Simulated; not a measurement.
# H- + NaCl (NaHCl−): an exchange reaction of three atoms

How does the energy of H- + NaCl (the system H + ClNa), charge −1 change over two coordinates at once? A grid of runs gives the map.

Program: an electronic-structure code. Level of theory: RKS CAM-B3LYP-D4/aug-cc-pVTZ. These are calculated values, not measurements.

## Step 1: The part H− alone

The input, input.yaml:

```yaml
crystal:
  periodic: [false, false, false]
  atoms:
    - { symbol: H, position_ang: [0.0, 0.0, 0.0] }
total_charge: -1
basis:
  gaussian: { orbitals: aug-cc-pVTZ }
hamiltonian:
  xc: { name: CAM-B3LYP }
```

Command:

```sh
> dft run input.yaml --threads 1 --pin off --max-ram 2560MiB --backend cpu --events-out ev --progress --plain --runs-dir out
```

The log of the run:

```text
Warning: RAYON_NUM_THREADS=1 ignored (pool sized by the plan → 1); use --threads N
Engine: dft, x86_64-unknown-linux-gnu
Functional definition: CAM-B3LYP
  parameter alpha = 0.19
  parameter beta = 0.46
  parameter omega = 0.33/bohr
  parameter ac = 0.81
  exchange = (1 - alpha - beta)*b88_x + beta*b88_x_sr(omega) + alpha*exact_x + beta*exact_x_lr(omega)
  correlation = (1 - ac)*vwn5_c + ac*lyp_c
64 factors; their error is unknown
39 factors; integrals over basis functions are off by at most 1.3e-4 eV
mean field evaluation 1: about -14.3237 eV, gradient 4.2e0 eV
mean field evaluation 2: about -14.4188 eV, gradient 1.6e0 eV
mean field evaluation 4: about -14.4363 eV, gradient 6.2e-2 eV
mean field evaluation 8: about -14.4371 eV, gradient 7.5e-4 eV
mean field -14.43714269 eV, -0.5305552079 hartree, gradient 3.9e-6 eV, S^2 0.000000; 0 other end points of the search recorded, 0 dependent functions left out
reference -14.43720412 eV, -0.5305574657 hartree; 1, 1 occupied and 22, 22 virtual orbitals, 64 factors
Total energy: -14.43720412 eV, -0.5305574657 hartree
```

Run time: 0.15 s. Hardware: 1 thread of Intel Xeon Platinum 8259CL at 2.50GHz (Skylake/Cascade Lake), shared host; peak memory 0.078 GiB.

## Step 2: Reference: NaCl by itself

The input, input.yaml:

```yaml
crystal:
  periodic: [false, false, false]
  atoms:
    - { symbol: Na, position_ang: [0.0, 0.0, 0.0] }
    - { symbol: Cl, position_ang: [2.68, 0.0, 0.0] }
basis:
  gaussian: { orbitals: aug-cc-pVTZ }
hamiltonian:
  xc: { name: CAM-B3LYP }
  dispersion: d4
output:
  forces: true
relax:
  f_tol: 0.003
  max_steps: 120
```

Command:

```sh
> dft run input.yaml --threads 1 --pin off --max-ram 2560MiB --backend cpu --events-out ev --progress --plain --runs-dir out
```

The log of the run (excerpt; [...] marks lines left out):

```text
Warning: RAYON_NUM_THREADS=1 ignored (pool sized by the plan → 1); use --threads N
[...]
Functional definition: CAM-B3LYP
[...]
677 factors; their error is unknown
246 factors; integrals over basis functions are off by at most 4.5e-5 eV
[...]
mean field -16941.46544393 eV, -622.5873717268 hartree, gradient 4.1e-5 eV, S^2 0.000000; 0 other end points of the search recorded, 0 dependent functions left out
[...]
reference -16941.46554485 eV, -622.5873754353 hartree; 14, 14 occupied and 86, 86 virtual orbitals, 677 factors
relax step   1: F+E_penalty+E_count = -16941.48119373 eV  Δ(F+E_penalty+E_count) = +0.000e0 eV  max|allowed force component| = 1.189e0 eV/Å  Δτ_max = 0.0000 Å  (28 SCF iters, accepted)
[...]
relax step   4: F+E_penalty+E_count = -16941.70913449 eV  Δ(F+E_penalty+E_count) = -1.681e-2 eV  max|allowed force component| = 1.481e-1 eV/Å  Δτ_max = 0.0493 Å  (27 SCF iters, accepted)
[...]
relax step   5: F+E_penalty+E_count = -16941.71067234 eV  Δ(F+E_penalty+E_count) = -1.538e-3 eV  max|allowed force component| = 2.041e-3 eV/Å  Δτ_max = 0.0107 Å  (29 SCF iters, accepted)
677 factors; their error is unknown
246 factors; integrals over basis functions are off by at most 3.3e-5 eV
mean field -16941.69536349 eV, -622.5958211146 hartree, gradient 2.8e-5 eV, S^2 0.000000; 1 other end points of the search recorded, 0 dependent functions left out
[...]
reference -16941.69546299 eV, -622.5958247713 hartree; 14, 14 occupied and 86, 86 virtual orbitals, 677 factors
Total energy: -16941.71077184 eV, -622.5963873613 hartree
Atom 0 at     0.158159     0.000000     0.000000 Å, force     0.002041    -0.000000     0.000000 eV/Å
Atom 1 at     2.521841    -0.000000    -0.000000 Å, force    -0.002041     0.000000    -0.000000 eV/Å
Dipole moment:    -1.857625    -0.000000    -0.000000 e Å
```

Wall time 17 s (1 thread of Intel Xeon Platinum 8259CL at 2.50GHz (Skylake/Cascade Lake), shared host); peak memory 0.2 GiB.

Step by step:

| step | energy from step 1 (eV) | largest force component (eV/Å) |
| --- | --- | --- |
| 1 | 0.0000 | 1.1893 |
| 2 | -0.1723 | 0.7316 |
| 3 | -0.2111 | 0.4496 |
| 4 | -0.2279 | 0.1481 |
| 5 | -0.2295 | 0.0020 |

The bond:

| bond | before (Å) | after (Å) | change (Å) |
| --- | --- | --- | --- |
| Na1–Cl2 | 2.680 | 2.364 | -0.316 |

## Step 3: The grid

First coordinate, distance H1–Na2: 12 values from 1.576 to 3.576 Å. Second coordinate, distance Na2–Cl3: 12 values from 2.144 to 4.144 Å.

Nothing else is relaxed (the angle H1–Na2–Cl3 is fixed at 140 degrees). Energies count from H with charge -1 far from the relaxed NaCl (each part in its own basis).

Below, 3 of the grid's runs; all are launched alike.

## Step 4: The run at distance H1–Na2 = 1.945 Å, distance Na2–Cl3 = 2.513 Å

The input, input.yaml:

```yaml
crystal:
  periodic: [false, false, false]
  atoms:
    - { symbol: H, position_ang: [-1.945, 0.0, 0.0] }
    - { symbol: Na, position_ang: [0.0, 0.0, 0.0] }
    - { symbol: Cl, position_ang: [1.92507, 1.615325, 0.0] }
total_charge: -1
basis:
  gaussian: { orbitals: aug-cc-pVTZ }
hamiltonian:
  xc: { name: CAM-B3LYP }
  dispersion: d4
output:
  forces: true
```

Command:

```sh
> dft run input.yaml --threads 1 --pin off --max-ram 2560MiB --backend cpu --events-out ev --progress --plain --runs-dir out
```

The log of the run (excerpt; [...] marks lines left out):

```text
Warning: RAYON_NUM_THREADS=1 ignored (pool sized by the plan → 1); use --threads N
[...]
Functional definition: CAM-B3LYP
[...]
741 factors; their error is unknown
247 factors; integrals over basis functions are off by at most 1.1e-4 eV
[...]
mean field -16958.49437200 eV, -623.2131732908 hartree, gradient 5.4e-5 eV, S^2 0.000000; 0 other end points of the search recorded, 0 dependent functions left out
[...]
reference -16958.49447624 eV, -623.2131771215 hartree; 15, 15 occupied and 108, 108 virtual orbitals, 741 factors
Total energy: -16958.53772954 eV, -623.2147666508 hartree
Atom 0 at    -1.945000     0.000000     0.000000 Å, force    -0.212048    -0.261854    -0.000000 eV/Å
Atom 1 at     0.000000     0.000000     0.000000 Å, force     0.025550     0.369929     0.000000 eV/Å
Atom 2 at     1.925070     1.615325     0.000000 Å, force     0.186498    -0.108075    -0.000000 eV/Å
Dipole moment:     0.985339    -0.337552     0.000000 e Å
```

Wall time 4.3 s (1 thread of Intel Xeon Platinum 8259CL at 2.50GHz (Skylake/Cascade Lake), shared host); peak memory 0.23 GiB.

That is −55.1 kcal/mol from the zero.

## Step 5: Grid point distance H1–Na2 = 2.113 Å, distance Na2–Cl3 = 3.466 Å

The input, input.yaml:

```yaml
crystal:
  periodic: [false, false, false]
  atoms:
    - { symbol: H, position_ang: [-2.113, 0.0, 0.0] }
    - { symbol: Na, position_ang: [0.0, 0.0, 0.0] }
    - { symbol: Cl, position_ang: [2.65511, 2.227902, 0.0] }
total_charge: -1
basis:
  gaussian: { orbitals: aug-cc-pVTZ }
hamiltonian:
  xc: { name: CAM-B3LYP }
  dispersion: d4
output:
  forces: true
```

Command:

```sh
> dft run input.yaml --threads 1 --pin off --max-ram 2560MiB --backend cpu --events-out ev --progress --plain --runs-dir out
```

The log of the run (excerpt; [...] marks lines left out):

```text
Warning: RAYON_NUM_THREADS=1 ignored (pool sized by the plan → 1); use --threads N
[...]
Functional definition: CAM-B3LYP
[...]
741 factors; their error is unknown
249 factors; integrals over basis functions are off by at most 1.2e-4 eV
[...]
mean field -16957.94965333 eV, -623.1931552486 hartree, gradient 2.3e-5 eV, S^2 0.000000; 0 other end points of the search recorded, 0 dependent functions left out
[...]
reference -16957.94976461 eV, -623.1931593383 hartree; 15, 15 occupied and 108, 108 virtual orbitals, 741 factors
Total energy: -16957.98472169 eV, -623.1944439873 hartree
Atom 0 at    -2.113000     0.000000     0.000000 Å, force     0.457077    -0.191697    -0.000000 eV/Å
Atom 1 at     0.000000     0.000000     0.000000 Å, force    -0.054993     0.681642     0.000000 eV/Å
Atom 2 at     2.655110     2.227902     0.000000 Å, force    -0.402084    -0.489945     0.000000 eV/Å
Dipole moment:     0.695087    -0.640462     0.000000 e Å
```

Run time: 4.2 s. Hardware: 1 thread of Intel Xeon Platinum 8259CL at 2.50GHz (Skylake/Cascade Lake), shared host; peak memory 0.22 GiB.

On the map this point reads −42.4 kcal/mol.

## Step 6: The run at distance H1–Na2 = 2.486 Å, distance Na2–Cl3 = 3.255 Å

The input, input.yaml:

```yaml
crystal:
  periodic: [false, false, false]
  atoms:
    - { symbol: H, position_ang: [-2.486, 0.0, 0.0] }
    - { symbol: Na, position_ang: [0.0, 0.0, 0.0] }
    - { symbol: Cl, position_ang: [2.493475, 2.092274, 0.0] }
total_charge: -1
basis:
  gaussian: { orbitals: aug-cc-pVTZ }
hamiltonian:
  xc: { name: CAM-B3LYP }
  dispersion: d4
output:
  forces: true
```

Command:

```sh
> dft run input.yaml --threads 1 --pin off --max-ram 2560MiB --backend cpu --events-out ev --progress --plain --runs-dir out
```

The log of the run (excerpt; [...] marks lines left out):

```text
Warning: RAYON_NUM_THREADS=1 ignored (pool sized by the plan → 1); use --threads N
[...]
Functional definition: CAM-B3LYP
[...]
741 factors; their error is unknown
249 factors; integrals over basis functions are off by at most 1.2e-4 eV
[...]
mean field -16957.81633419 eV, -623.1882558606 hartree, gradient 3.2e-5 eV, S^2 0.000000; 0 other end points of the search recorded, 0 dependent functions left out
[...]
reference -16957.81644600 eV, -623.1882599698 hartree; 15, 15 occupied and 108, 108 virtual orbitals, 741 factors
Total energy: -16957.91965560 eV, -623.1920528527 hartree
Atom 0 at    -2.486000     0.000000     0.000000 Å, force     0.553608    -0.170795    -0.000000 eV/Å
Atom 1 at     0.000000     0.000000     0.000000 Å, force    -0.271054     0.578169     0.000000 eV/Å
Atom 2 at     2.493475     2.092274     0.000000 Å, force    -0.282554    -0.407374     0.000000 eV/Å
Dipole moment:     1.080635    -0.549088    -0.000000 e Å
```

It took 4 s on 1 thread of Intel Xeon Platinum 8259CL at 2.50GHz (Skylake/Cascade Lake), shared host; peak memory 0.22 GiB.

On the map this point reads −40.9 kcal/mol.

## Step 7: The map

144 points were computed. Energies in kcal/mol, from H with charge -1 far from the relaxed NaCl (each part in its own basis):

```csv
"distance Na2–Cl3 (Å) ↓, distance H1–Na2 (Å) →",1.576,1.665,1.794,1.945,2.113,2.294,2.486,2.687,2.898,3.117,3.343,3.576
4.144,−26.5,−31.0,−34.5,−35.5,−34.2,−32.2,−29.1,−24.4,−19.3,−14.1,−9.0,−4.2
3.911,−28.6,−33.2,−36.8,−37.8,−36.7,−34.8,−31.9,−27.4,−22.3,−17.2,−12.3,−7.6
3.685,−31.0,−35.6,−39.3,−40.5,−39.4,−37.6,−35.0,−30.6,−25.7,−20.7,−15.9,−11.4
3.466,−33.6,−38.3,−42.1,−43.3,−42.4,−40.3,−38.2,−34.1,−29.4,−24.6,−19.9,−15.5
3.255,−36.3,−41.1,−45.0,−46.4,−45.5,−43.3,−40.9,−37.4,−33.0,−28.3,−23.8,−19.6
3.054,−39.1,−44.0,−48.0,−49.5,−48.8,−46.6,−43.5,−40.0,−35.8,−31.4,−27.1,−23.0
2.862,−41.6,−46.5,−50.7,−52.3,−51.8,−49.7,−46.6,−42.9,−38.8,−34.6,−30.5,−26.7
2.681,−43.3,−48.4,−52.6,−54.4,−54.0,−52.2,−49.2,−45.6,−41.6,−37.5,−33.6,−30.0
2.513,−43.7,−48.8,−53.1,−55.1,−54.9,−53.2,−50.4,−46.9,−43.1,−39.2,−35.5,−32.0
2.362,−41.9,−47.0,−51.5,−53.6,−53.6,−52.1,−49.4,−46.1,−42.4,−38.7,−35.1,−31.7
2.233,−37.5,−42.8,−47.3,−49.6,−49.7,−48.3,−45.8,−42.7,−39.1,−35.5,−32.0,−28.8
2.144,−32.1,−37.4,−42.1,−44.4,−44.6,−43.4,−41.0,−37.9,−34.4,−30.9,−27.5,−24.4
```

The largest force on an atom (eV/Å) at each point:

```csv
"distance Na2–Cl3 (Å) ↓, distance H1–Na2 (Å) →",1.576,1.665,1.794,1.945,2.113,2.294,2.486,2.687,2.898,3.117,3.343,3.576
4.144,3.02,2.04,1.06,0.53,0.55,0.51,0.96,1.06,1.06,1.01,0.94,0.86
3.911,3.09,2.11,1.15,0.61,0.58,0.56,0.93,1.03,1.04,0.99,0.92,0.84
3.685,3.17,2.20,1.25,0.70,0.63,0.60,0.88,1.01,1.01,0.96,0.90,0.82
3.466,3.24,2.28,1.34,0.79,0.68,0.62,0.77,0.97,0.98,0.94,0.87,0.85
3.255,3.31,2.36,1.43,0.87,0.74,0.74,0.64,0.89,0.94,0.90,0.84,0.82
3.054,3.34,2.40,1.47,0.92,0.78,0.79,0.78,0.84,0.90,0.86,0.80,0.76
2.862,3.30,2.36,1.43,0.89,0.75,0.78,0.83,0.85,0.87,0.82,0.82,0.86
2.681,3.14,2.18,1.25,0.72,0.65,0.72,0.80,0.83,0.83,0.79,0.74,0.71
2.513,3.02,2.04,1.02,0.37,0.57,0.73,0.88,0.90,0.88,0.82,0.74,0.66
2.362,3.07,2.08,1.07,0.87,0.99,1.19,1.35,1.37,1.35,1.27,1.18,1.08
2.233,3.10,2.12,2.03,1.99,1.99,2.17,2.33,2.35,2.32,2.25,2.17,2.07
2.144,3.26,3.23,3.19,3.15,3.10,3.27,3.42,3.45,3.42,3.36,3.28,3.19
```

## Step 8: Results

| quantity | value |
| --- | --- |
| lowest point | distance H1–Na2 = 1.945 Å, distance Na2–Cl3 = 2.513 Å, −55.1 kcal/mol |
| highest computed point | distance H1–Na2 = 3.576 Å, distance Na2–Cl3 = 4.144 Å, 50.9 kcal/mol above the lowest |
| largest force on an atom (eV/Å) | 0.37 at distance H1–Na2 = 1.945 Å, distance Na2–Cl3 = 2.513 Å to 3.45 at distance H1–Na2 = 2.687 Å, distance Na2–Cl3 = 2.144 Å; 0.37 at the lowest point |
| time for the whole task | 10 min on 1 thread, shared host |

In words: The lowest computed point is at distance H1–Na2 = 1.945 Å, distance Na2–Cl3 = 2.513 Å, −55.1 kcal/mol from H with charge -1 far from the relaxed NaCl (each part in its own basis). No other kind of well shows on this grid. The highest computed point, distance H1–Na2 = 3.576 Å, distance Na2–Cl3 = 4.144 Å, lies 50.9 kcal/mol above the lowest. Round the minimum the two coordinates are nearly uncoupled. 
